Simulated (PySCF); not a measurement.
# C₃H₅ClO₂Si: core binding energies at several levels of theory, part 2 of 4

PySCF 2.14.0. Atoms count from 0. The steps go on from the part before.

## (5) Core holes by ΔSCF: PBE0, X2C

What the job is given:

```
{"job": {"kind": "xps", "xc": "PBE0"}, "charge": 0, "multiplicity": 1}
C     -2.010730     0.384924    -0.175715
Si    -0.397021    -0.136307     0.537700
Cl    -0.666067    -0.795190     2.468689
O      0.444627    -1.284371    -0.366077
C      1.714567    -0.796435    -0.564392
C      1.914675     0.449366    -0.113377
O      0.816571     1.031964     0.473974
H     -1.868305     0.756778    -1.200681
H     -2.710865    -0.463398    -0.193814
H     -2.455172     1.182996     0.437579
H      2.426923    -1.455680    -1.057757
H      2.827601     1.041417    -0.152831
```

With the program's defaults for keys left out, this is: delta-SCF UKS PBE0, pcX-2 on the ionised atom, pcseg-1 elsewhere, spin-free X2C.

Output:

```text
ground state, core basis on atom 0 (C), 162 functions
  cycle   1  E = -1018.77938862  |g| = 7.60e-01
  cycle   2  E = -1018.65789734  |g| = 1.12e+00
  cycle   3  E = -1018.89251463  |g| = 1.22e-01
  cycle   4  E = -1018.89563888  |g| = 3.21e-02
  cycle   5  E = -1018.89589576  |g| = 5.11e-03
  cycle   6  E = -1018.89590309  |g| = 1.31e-03
  cycle   7  E = -1018.89590396  |g| = 3.86e-04
  E(ground) = -1018.89566805 Eh
hole in C 1s of atom 0
  cycle   1  E = -1007.65935790  |g| = 1.51e+00
  cycle   2  E = -1007.31711390  |g| = 1.57e+00
  cycle   3  E = -1008.18479391  |g| = 2.68e-01
  cycle   4  E = -1008.20994562  |g| = 1.21e-01
  cycle   5  E = -1008.21625666  |g| = 2.84e-02
  cycle   6  E = -1008.21651999  |g| = 1.06e-02
  cycle   7  E = -1008.21657627  |g| = 2.13e-03
  cycle   8  E = -1008.21658112  |g| = 9.65e-04
  cycle   9  E = -1008.21658105  |g| = 4.58e-04
  E(ion) = -1008.21642360 Eh   <S^2> = 0.7624   hole on atom = 1.000   binding energy = 290.597 eV
ground state, core basis on atom 1 (Si), 173 functions
  cycle   1  E = -1018.97940374  |g| = 2.13e-01
  cycle   2  E = -1018.97946727  |g| = 5.09e-02
  cycle   3  E = -1018.97957472  |g| = 4.04e-02
  cycle   4  E = -1018.97994917  |g| = 4.83e-03
  cycle   5  E = -1018.97995479  |g| = 1.64e-03
  cycle   6  E = -1018.97995576  |g| = 2.32e-04
  E(ground) = -1018.98040361 Eh
hole in Si 1s of atom 1
  cycle   1  E = -950.04454278  |g| = 4.39e+00
  cycle   2  E = -950.06439971  |g| = 2.15e+00
  cycle   3  E = -950.64683721  |g| = 9.34e-01
  cycle   4  E = -951.08471263  |g| = 2.55e-01
  cycle   5  E = -951.11324662  |g| = 8.12e-02
  cycle   6  E = -951.11575461  |g| = 2.47e-02
  cycle   7  E = -951.11598059  |g| = 7.47e-03
  cycle   8  E = -951.11601253  |g| = 1.58e-03
  cycle   9  E = -951.11601305  |g| = 4.57e-04
  E(ion) = -951.11643744 Eh   <S^2> = 0.7518   hole on atom = 1.000   binding energy = 1846.673 eV
hole in Si 2p of atom 1
  cycle   1  E = -1014.66477224  |g| = 1.24e+00
  cycle   2  E = -1014.46591638  |g| = 1.20e+00
  cycle   3  E = -1014.93361817  |g| = 3.34e-01
  cycle   4  E = -1014.99008600  |g| = 6.83e-02
  cycle   5  E = -1014.99147815  |g| = 4.03e-02
  cycle   6  E = -1014.99213392  |g| = 7.21e-03
  cycle   7  E = -1014.99215936  |g| = 1.71e-03
  cycle   8  E = -1014.99216175  |g| = 5.91e-04
  cycle   9  E = -1014.99216104  |g| = 1.84e-04
  E(ion) = -1014.99258951 Eh   <S^2> = 0.7523   hole on atom = 1.003   binding energy = 108.514 eV
  2p3/2 = 108.370 eV   2p1/2 = 108.993 eV
ground state, core basis on atom 2 (Cl), 173 functions
  cycle   1  E = -1019.08141825  |g| = 3.24e-01
  cycle   2  E = -1019.08149013  |g| = 4.19e-02
  cycle   3  E = -1019.08139040  |g| = 4.36e-02
  cycle   4  E = -1019.08174768  |g| = 8.90e-03
  cycle   5  E = -1019.08176239  |g| = 2.25e-03
  cycle   6  E = -1019.08176301  |g| = 2.94e-04
  E(ground) = -1019.08165355 Eh
hole in Cl 1s of atom 2
  cycle   1  E = -913.99217820  |g| = 5.51e+00
  cycle   2  E = -914.34373626  |g| = 2.12e+00
  cycle   3  E = -914.92517144  |g| = 8.20e-01
  cycle   4  E = -915.21619374  |g| = 2.45e-01
  cycle   5  E = -915.23659083  |g| = 1.31e-01
  cycle   6  E = -915.24251979  |g| = 2.42e-02
  cycle   7  E = -915.24277423  |g| = 6.40e-03
  cycle   8  E = -915.24279640  |g| = 1.56e-03
  cycle   9  E = -915.24279706  |g| = 5.06e-04
  cycle  10  E = -915.24279736  |g| = 9.68e-05
  E(ion) = -915.24268836 Eh   <S^2> = 0.7513   hole on atom = 1.000   binding energy = 2825.602 eV
hole in Cl 2p of atom 2
  cycle   1  E = -1011.04317359  |g| = 1.66e+00
  cycle   2  E = -1010.97576129  |g| = 1.25e+00
  cycle   3  E = -1011.43852555  |g| = 3.57e-01
  cycle   4  E = -1011.50158495  |g| = 1.16e-01
  cycle   5  E = -1011.50585584  |g| = 5.57e-02
  cycle   6  E = -1011.50700963  |g| = 1.43e-02
  cycle   7  E = -1011.50709882  |g| = 1.71e-03
  cycle   8  E = -1011.50710028  |g| = 8.32e-04
  cycle   9  E = -1011.50710098  |g| = 2.21e-04
  E(ion) = -1011.50699210 Eh   <S^2> = 0.7526   hole on atom = 1.001   binding energy = 206.117 eV
  2p3/2 = 205.482 eV   2p1/2 = 207.128 eV
ground state, core basis on atom 3 (O), 162 functions
  cycle   1  E = -1018.92766385  |g| = 9.35e-02
  cycle   2  E = -1018.92740037  |g| = 5.22e-02
  cycle   3  E = -1018.92740947  |g| = 5.21e-02
  cycle   4  E = -1018.92791330  |g| = 7.80e-03
  cycle   5  E = -1018.92792681  |g| = 2.05e-03
  cycle   6  E = -1018.92792714  |g| = 3.22e-04
  E(ground) = -1018.92785396 Eh
hole in O 1s of atom 3
  cycle   1  E = -998.32316845  |g| = 2.24e+00
  cycle   2  E = -997.90243157  |g| = 2.17e+00
  cycle   3  E = -999.06556810  |g| = 4.60e-01
  cycle   4  E = -999.08981418  |g| = 3.68e-01
  cycle   5  E = -999.15273513  |g| = 5.99e-02
  cycle   6  E = -999.15395722  |g| = 2.35e-02
  cycle   7  E = -999.15419021  |g| = 5.29e-03
  cycle   8  E = -999.15420349  |g| = 1.49e-03
  cycle   9  E = -999.15420331  |g| = 5.07e-04
  cycle  10  E = -999.15420452  |g| = 2.45e-04
  E(ion) = -999.15404699 Eh   <S^2> = 0.7585   hole on atom = 1.000   binding energy = 538.073 eV
ground state, core basis on atom 4 (C), 162 functions
  cycle   1  E = -1018.89957808  |g| = 9.24e-02
  cycle   2  E = -1018.89802825  |g| = 1.17e-01
  cycle   3  E = -1018.90042157  |g| = 2.15e-02
  cycle   4  E = -1018.90047134  |g| = 1.34e-02
  cycle   5  E = -1018.90051742  |g| = 1.21e-03
  cycle   6  E = -1018.90051794  |g| = 3.33e-04
  E(ground) = -1018.90069536 Eh
hole in C 1s of atom 4
  cycle   1  E = -1007.62328244  |g| = 1.52e+00
  cycle   2  E = -1006.87724672  |g| = 1.91e+00
  cycle   3  E = -1008.10375192  |g| = 4.56e-01
  cycle   4  E = -1008.14700132  |g| = 3.29e-01
  cycle   5  E = -1008.18793456  |g| = 6.47e-02
  cycle   6  E = -1008.18945595  |g| = 1.86e-02
  cycle   7  E = -1008.18962156  |g| = 6.51e-03
  cycle   8  E = -1008.18965844  |g| = 4.03e-03
  cycle   9  E = -1008.18968335  |g| = 2.21e-03
  cycle  10  E = -1008.18969656  |g| = 9.43e-04
  cycle  11  E = -1008.18969961  |g| = 4.01e-04
  E(ion) = -1008.18987714 Eh   <S^2> = 0.7824   hole on atom = 1.000   binding energy = 291.456 eV
```

Run time: 70 s. Hardware: 1 thread of Arm Neoverse V1, shared host; peak memory 0.77 GiB.

Binding energies by hole, beside the orbital energy of the ground state; the difference holds orbital relaxation and, for a density functional, its self-interaction error:

```tsv
hole	stands for	environment	ΔSCF (eV; 2p as the shell's mean)	−ε (eV)	⟨S²⟩
C1s on C0	C0	methyl carbon bonded to Si	290.60	278.8	0.762
Si1s on Si1	Si1	silicon bonded to C, Cl, 2 O, in a 5-membered ring	1846.67	1808.8	0.752
Si2p on Si1	Si1	silicon bonded to C, Cl, 2 O, in a 5-membered ring	108.58	101.5	0.752
Cl1s on Cl2	Cl2	chlorine bonded to Si	2825.60	2777.1	0.751
Cl2p on Cl2	Cl2	chlorine bonded to Si	206.03	197.6	0.753
O1s on O3	O3, O6	oxygen bonded to C, Si, in a 5-membered ring	538.07	523.9	0.758
C1s on C4	C4, C5	alkene carbon bearing oxygen	291.46	279.9	0.782
```

Each hole run stands for the others of its class of like atoms.

With the spin-orbit splitting: Si1 2p3/2 108.37, 2p1/2 108.99 eV; Cl2 2p3/2 205.48, 2p1/2 207.13 eV. The table gives each 2p level as the mean over the whole 2p shell (two parts 2p3/2, one part 2p1/2), which differs a little from the single hole in the log.

## (6) X-ray photoelectron lines: PBE, X2C

Settings changed since step 5:

```diff
@@ -1,2 +1,2 @@
-{"job": {"kind": "xps", "xc": "PBE0"}, "charge": 0, "multiplicity": 1}
+{"job": {"kind": "xps", "xc": "PBE"}, "charge": 0, "multiplicity": 1}
 C     -2.010730     0.384924    -0.175715
```

Level: delta-SCF UKS PBE, pcX-2 on the ionised atom, pcseg-1 elsewhere, spin-free X2C.

Output:

```text
ground state, core basis on atom 0 (C), 162 functions
  cycle   1  E = -1018.66127846  |g| = 9.09e-01
  cycle   2  E = -1018.16928531  |g| = 1.81e+00
  cycle   3  E = -1018.81626729  |g| = 2.70e-01
  cycle   4  E = -1018.83266686  |g| = 6.09e-02
  cycle   5  E = -1018.83351331  |g| = 1.63e-02
  cycle   6  E = -1018.83358099  |g| = 4.95e-03
  cycle   7  E = -1018.83358636  |g| = 2.45e-03
  cycle   8  E = -1018.83358870  |g| = 8.70e-04
  cycle   9  E = -1018.83359023  |g| = 2.87e-04
  E(ground) = -1018.83324112 Eh
hole in C 1s of atom 0
  cycle   1  E = -1007.60912298  |g| = 1.52e+00
  cycle   2  E = -1004.78509752  |g| = 2.45e+00
  cycle   3  E = -1007.92273200  |g| = 6.50e-01
  cycle   4  E = -1008.13502444  |g| = 2.64e-01
  cycle   5  E = -1008.16422666  |g| = 9.87e-02
  cycle   6  E = -1008.16792774  |g| = 4.48e-02
  cycle   7  E = -1008.16869482  |g| = 1.13e-02
  cycle   8  E = -1008.16874814  |g| = 3.90e-03
  cycle   9  E = -1008.16875166  |g| = 2.94e-03
  cycle  10  E = -1008.16875552  |g| = 8.07e-04
  cycle  11  E = -1008.16875518  |g| = 2.55e-04
  E(ion) = -1008.16851953 Eh   <S^2> = 0.7604   hole on atom = 1.000   binding energy = 290.202 eV
ground state, core basis on atom 1 (Si), 173 functions
  cycle   1  E = -1018.91604496  |g| = 2.72e-01
  cycle   2  E = -1018.91555470  |g| = 7.98e-02
  cycle   3  E = -1018.91505637  |g| = 8.37e-02
  cycle   4  E = -1018.91673494  |g| = 1.50e-02
  cycle   5  E = -1018.91678129  |g| = 5.72e-03
  cycle   6  E = -1018.91678777  |g| = 1.17e-03
  cycle   7  E = -1018.91678629  |g| = 5.29e-04
  cycle   8  E = -1018.91679128  |g| = 1.42e-04
  E(ground) = -1018.91732402 Eh
hole in Si 1s of atom 1
  cycle   1  E = -950.02003929  |g| = 4.42e+00
  cycle   2  E = -948.00997279  |g| = 3.04e+00
  cycle   3  E = -946.25752343  |g| = 2.41e+00
  cycle   4  E = -950.69766127  |g| = 8.41e-01
  cycle   5  E = -950.98001189  |g| = 4.68e-01
  cycle   6  E = -951.07430680  |g| = 2.22e-01
  cycle   7  E = -951.09732507  |g| = 1.17e-01
  cycle   8  E = -951.10291887  |g| = 2.39e-02
  cycle   9  E = -951.10319901  |g| = 9.73e-03
  cycle  10  E = -951.10324914  |g| = 2.07e-03
  cycle  11  E = -951.10325085  |g| = 1.39e-03
  cycle  12  E = -951.10325080  |g| = 4.10e-04
  E(ion) = -951.10375200 Eh   <S^2> = 0.7514   hole on atom = 1.000   binding energy = 1845.301 eV
hole in Si 2p of atom 1
  cycle   1  E = -1014.61588204  |g| = 1.25e+00
  cycle   2  E = -1013.72795023  |g| = 1.77e+00
  cycle   3  E = -1014.80421991  |g| = 5.14e-01
  cycle   4  E = -1014.93781237  |g| = 1.51e-01
  cycle   5  E = -1014.94403223  |g| = 9.56e-02
  cycle   6  E = -1014.94795178  |g| = 2.28e-02
  cycle   7  E = -1014.94817291  |g| = 7.29e-03
  cycle   8  E = -1014.94820300  |g| = 2.20e-03
  cycle   9  E = -1014.94820483  |g| = 1.03e-03
  cycle  10  E = -1014.94820475  |g| = 6.34e-04
  cycle  11  E = -1014.94820496  |g| = 5.73e-05
  E(ion) = -1014.94870857 Eh   <S^2> = 0.7516   hole on atom = 1.002   binding energy = 107.992 eV
  2p3/2 = 107.855 eV   2p1/2 = 108.486 eV
ground state, core basis on atom 2 (Cl), 173 functions
  cycle   1  E = -1019.02004224  |g| = 4.14e-01
  cycle   2  E = -1019.01967072  |g| = 7.43e-02
  cycle   3  E = -1019.01827020  |g| = 1.08e-01
  cycle   4  E = -1019.02059182  |g| = 2.18e-02
  cycle   5  E = -1019.02066539  |g| = 7.29e-03
  cycle   6  E = -1019.02067855  |g| = 1.22e-03
  cycle   7  E = -1019.02068060  |g| = 6.03e-04
  cycle   8  E = -1019.02067773  |g| = 1.53e-04
  E(ground) = -1019.02052456 Eh
hole in Cl 1s of atom 2
  cycle   1  E = -913.97685211  |g| = 5.56e+00
  cycle   2  E = -913.29232648  |g| = 2.65e+00
  cycle   3  E = -905.14201444  |g| = 2.93e+00
  cycle   4  E = -915.07587799  |g| = 5.12e-01
  cycle   5  E = -915.19022713  |g| = 3.21e-01
  cycle   6  E = -915.22767017  |g| = 1.60e-01
  cycle   7  E = -915.23583488  |g| = 7.99e-02
  cycle   8  E = -915.23843936  |g| = 1.44e-02
  cycle   9  E = -915.23853299  |g| = 4.60e-03
  cycle  10  E = -915.23853987  |g| = 3.34e-03
  cycle  11  E = -915.23854411  |g| = 7.03e-04
  cycle  12  E = -915.23854554  |g| = 1.64e-04
  E(ion) = -915.23839701 Eh   <S^2> = 0.7510   hole on atom = 1.000   binding energy = 2824.056 eV
hole in Cl 2p of atom 2
  cycle   1  E = -1010.99543720  |g| = 1.67e+00
  cycle   2  E = -1009.89831553  |g| = 1.79e+00
  cycle   3  E = -1011.16114158  |g| = 7.08e-01
  cycle   4  E = -1011.45500065  |g| = 1.27e-01
  cycle   5  E = -1011.46111472  |g| = 8.06e-02
  cycle   6  E = -1011.46409767  |g| = 2.68e-02
  cycle   7  E = -1011.46446514  |g| = 7.27e-03
  cycle   8  E = -1011.46448642  |g| = 3.74e-03
  cycle   9  E = -1011.46449004  |g| = 1.52e-03
  cycle  10  E = -1011.46449114  |g| = 8.16e-04
  cycle  11  E = -1011.46449175  |g| = 1.73e-04
  E(ion) = -1011.46434251 Eh   <S^2> = 0.7516   hole on atom = 1.001   binding energy = 205.614 eV
  2p3/2 = 204.956 eV   2p1/2 = 206.615 eV
ground state, core basis on atom 3 (O), 162 functions
  cycle   1  E = -1018.86384825  |g| = 1.16e-01
  cycle   2  E = -1018.86244113  |g| = 9.50e-02
  cycle   3  E = -1018.86174881  |g| = 1.09e-01
  cycle   4  E = -1018.86403132  |g| = 2.64e-02
  cycle   5  E = -1018.86419979  |g| = 5.03e-03
  cycle   6  E = -1018.86420493  |g| = 1.00e-03
  cycle   7  E = -1018.86420624  |g| = 2.67e-04
  E(ground) = -1018.86406400 Eh
hole in O 1s of atom 3
  cycle   1  E = -998.26944305  |g| = 2.26e+00
  cycle   2  E = -997.00507811  |g| = 2.68e+00
  cycle   3  E = -998.76985543  |g| = 8.16e-01
  cycle   4  E = -998.79717869  |g| = 7.82e-01
  cycle   5  E = -999.08552448  |g| = 1.96e-01
  cycle   6  E = -999.09855130  |g| = 9.59e-02
  cycle   7  E = -999.10226551  |g| = 2.24e-02
  cycle   8  E = -999.10247708  |g| = 7.39e-03
  cycle   9  E = -999.10250543  |g| = 1.65e-03
  cycle  10  E = -999.10250675  |g| = 3.54e-04
  E(ion) = -999.10223590 Eh   <S^2> = 0.7568   hole on atom = 1.000   binding energy = 537.747 eV
ground state, core basis on atom 4 (C), 162 functions
  cycle   1  E = -1018.83634239  |g| = 1.06e-01
  cycle   2  E = -1018.83204591  |g| = 1.72e-01
  cycle   3  E = -1018.83709620  |g| = 4.09e-02
  cycle   4  E = -1018.83708116  |g| = 3.77e-02
  cycle   5  E = -1018.83744603  |g| = 3.98e-03
  cycle   6  E = -1018.83745028  |g| = 1.08e-03
  cycle   7  E = -1018.83745027  |g| = 2.86e-04
  E(ground) = -1018.83763501 Eh
hole in C 1s of atom 4
  cycle   1  E = -1007.57887332  |g| = 1.53e+00
  cycle   2  E = -1003.39643034  |g| = 3.05e+00
  cycle   3  E = -1007.50209297  |g| = 1.17e+00
  cycle   4  E = -1007.98434999  |g| = 6.40e-01
  cycle   5  E = -1008.11099226  |g| = 2.52e-01
  cycle   6  E = -1008.13702242  |g| = 1.27e-01
  cycle   7  E = -1008.14484097  |g| = 3.28e-02
  cycle   8  E = -1008.14524371  |g| = 1.47e-02
  cycle   9  E = -1008.14533779  |g| = 4.74e-03
  cycle  10  E = -1008.14534930  |g| = 8.84e-04
  cycle  11  E = -1008.14535037  |g| = 6.05e-04
  cycle  12  E = -1008.14534941  |g| = 1.97e-04
  E(ion) = -1008.14552924 Eh   <S^2> = 0.7700   hole on atom = 1.000   binding energy = 290.947 eV
```

Run time: 33 s. Hardware: 1 thread of Arm Neoverse V1, shared host; peak memory 0.64 GiB.

The holes in one table. −ε is the ground-state orbital energy:

```tsv
hole	stands for	environment	ΔSCF (eV; 2p as the shell's mean)	−ε (eV)	⟨S²⟩
C1s on C0	C0	methyl carbon bonded to Si	290.20	269.6	0.760
Si1s on Si1	Si1	silicon bonded to C, Cl, 2 O, in a 5-membered ring	1845.30	1785.5	0.751
Si2p on Si1	Si1	silicon bonded to C, Cl, 2 O, in a 5-membered ring	108.07	95.8	0.752
Cl1s on Cl2	Cl2	chlorine bonded to Si	2824.06	2748.5	0.751
Cl2p on Cl2	Cl2	chlorine bonded to Si	205.51	190.2	0.752
O1s on O3	O3, O6	oxygen bonded to C, Si, in a 5-membered ring	537.75	511.4	0.757
C1s on C4	C4, C5	alkene carbon bearing oxygen	290.95	270.5	0.770
```

Each hole run stands for the others of its class of like atoms.

With the spin-orbit splitting: Si1 2p3/2 107.85, 2p1/2 108.49 eV; Cl2 2p3/2 204.96, 2p1/2 206.62 eV. The table gives each 2p level as the mean over the whole 2p shell (two parts 2p3/2, one part 2p1/2), which differs a little from the single hole in the log.

(Part 2 of 4 ends here.)
